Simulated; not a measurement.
# ScAlN2: the cost of one run

Method: DFT PBE, scalar-relativistic, plane waves, PAW.

## (1) The structure to begin with

Symmetry: P-4m2, No. 115, tetragonal system. The conventional cell has a = 3.381 Å, b = 3.381 Å, c = 4.781 Å, α = 90.00°, β = 90.00°, γ = 90.00°. Sc (site symmetry -4m2) is surrounded by 4 N at 2.07 Å. Al (site symmetry -4m2) is surrounded by 4 N at 2.07 Å. N (site symmetry 2mm) is surrounded by 2 Sc at 2.07 Å and 2 Al at 2.07 Å.

Structure file:

```
CELL_PARAMETERS angstrom
3.38069 0.00000 0.00000
0.00000 3.38069 0.00000
0.00000 0.00000 4.78102
ATOMIC_POSITIONS crystal
Sc 0.50000 0.50000 0.50000
Al 0.00000 0.00000 0.00000
N 0.00000 0.50000 0.25000
N 0.50000 0.00000 0.75000
```

The start is an ordering of an alloy on its end members' structure types: elements ordered on the sites of the AlN type, Al/Sc on Al (P-4m2, No. 115).

## (2) Probe: one point on a coarse mesh

input.yaml

```yaml
crystal:
  lattice:
    - [3.38069109, 0.0, 0.0]
    - [0.0, 3.38069109, 0.0]
    - [0.0, 0.0, 4.78101919]
  atoms:
    - { symbol: Sc, position: [0.5, 0.5, 0.5] }
    - { symbol: Al, position: [0.0, 0.0, 0.0] }
    - { symbol: "N", position: [0.0, 0.5, 0.25] }
    - { symbol: "N", position: [0.5, 0.0, 0.75] }
basis:
  ecutwfc: 420
kpoints:
  mp_grid: { grid: [6, 6, 4] }
hamiltonian:
  xc: pbe
scf:
  occupations: { method: gaussian, width: 0.1 }
  lower_state_search: "off"
output:
  forces: true
  stress: true
  eigenvalues: true
```

The run is started by

```bash
> dft run input.yaml --threads 1 --pin off --max-ram 2560MiB --backend cpu --events-out ev --progress --plain --runs-dir out
```

**Question.** How long does this run take on 1 thread of Intel Xeon 6975P-C (Granite Rapids), shared host, and how much memory does it need?

About 1.2 s, with a peak of 0.36 GiB.
